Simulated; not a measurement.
**Na2Te: a single-point run**

The task is a single-point run on Na2Te. The structure is shown as the input types it.

Computed with an electronic-structure code (DFT, LDA, all-electron LAPW, scalar-relativistic, unless a step's input says otherwise).

### Step 1. The system as given

Symmetry: Fm-3m, No. 225, cubic system. The conventional cell has a = 7.266 Å, b = 7.266 Å, c = 7.266 Å, α = 90.00°, β = 90.00°, γ = 90.00°. Na (site symmetry -43m) is surrounded by 4 Te at 3.15 Å. Te (site symmetry m-3m) has 8 Na at 3.15 Å as nearest neighbours.

Coordinates:

```cif
data_structure
_symmetry_space_group_name_H-M 'Fm-3m'
_symmetry_Int_Tables_number 225
_cell_length_a 7.2660
_cell_length_b 7.2660
_cell_length_c 7.2660
_cell_angle_alpha 90.000
_cell_angle_beta 90.000
_cell_angle_gamma 90.000
_cell_volume 383.60
loop_
_atom_site_label
_atom_site_type_symbol
_atom_site_symmetry_multiplicity
_atom_site_Wyckoff_symbol
_atom_site_fract_x
_atom_site_fract_y
_atom_site_fract_z
_atom_site_occupancy
Na1 Na 8 c 0.25000 0.75000 0.75000 1
Te1 Te 4 a 0.00000 0.00000 0.00000 1
```

### Step 2. Input and run

The input, input.yaml:

```yaml
crystal:
  lattice:
    - [0.0, 3.6329792334, 3.6329792334]
    - [3.6329792334, 0.0, 3.6329792334]
    - [3.6329792334, 3.6329792334, 0.0]
  atoms:
    - { symbol: Na, position: [0.25, 0.25, 0.25] }
    - { symbol: Na, position: [0.75, 0.75, 0.75] }
    - { symbol: Te, position: [0.0, 0.0, 0.0] }
kpoints:
  mp_grid: { grid: [7, 7, 7] }
  band_path:
    path:
      - [0.0, 0.0, 0.0]
      - [0.5, 0.0, 0.5]
      - [0.625, 0.25, 0.625]
      - [0.375, 0.375, 0.75]
      - [0.0, 0.0, 0.0]
      - [0.5, 0.5, 0.5]
      - [0.5, 0.25, 0.75]
      - [0.5, 0.0, 0.5]
    npoints: 8
scf:
  max_iter: 75
hamiltonian:
  xc: lda
  pseudopotentials: { kind: all_electron, lapw: { basis_error: 0.001 } }
output:
  forces: true
  stress: true
  eigenvalues: true
  populations: true
```

Command:

```sh
$ dft run input.yaml --threads 1 --pin off --max-ram 4096MiB --backend cpu --events-out ev --progress --plain --runs-dir out
```

Q: Will this input give a usable result? If not, why, and what should change?

Nothing was computed: the input was turned down at the start. Its message: «`scf.occupations.method` is required: fixed only where the cell keeps a band gap throughout the run, explicit beside scf.occupations.values (under evaluate: without them) ...»

In the input, scf.occupations.method is missing; scf.occupations.width is missing. A block that this kind of run needs isn't there.

Remedy: set scf.occupations.method to fermi_dirac and scf.occupations.width to 0.01.

The run behind this (3 atoms in its input) lasted 0.01 s of wall time on one thread (processor not recorded). The program was a development build.
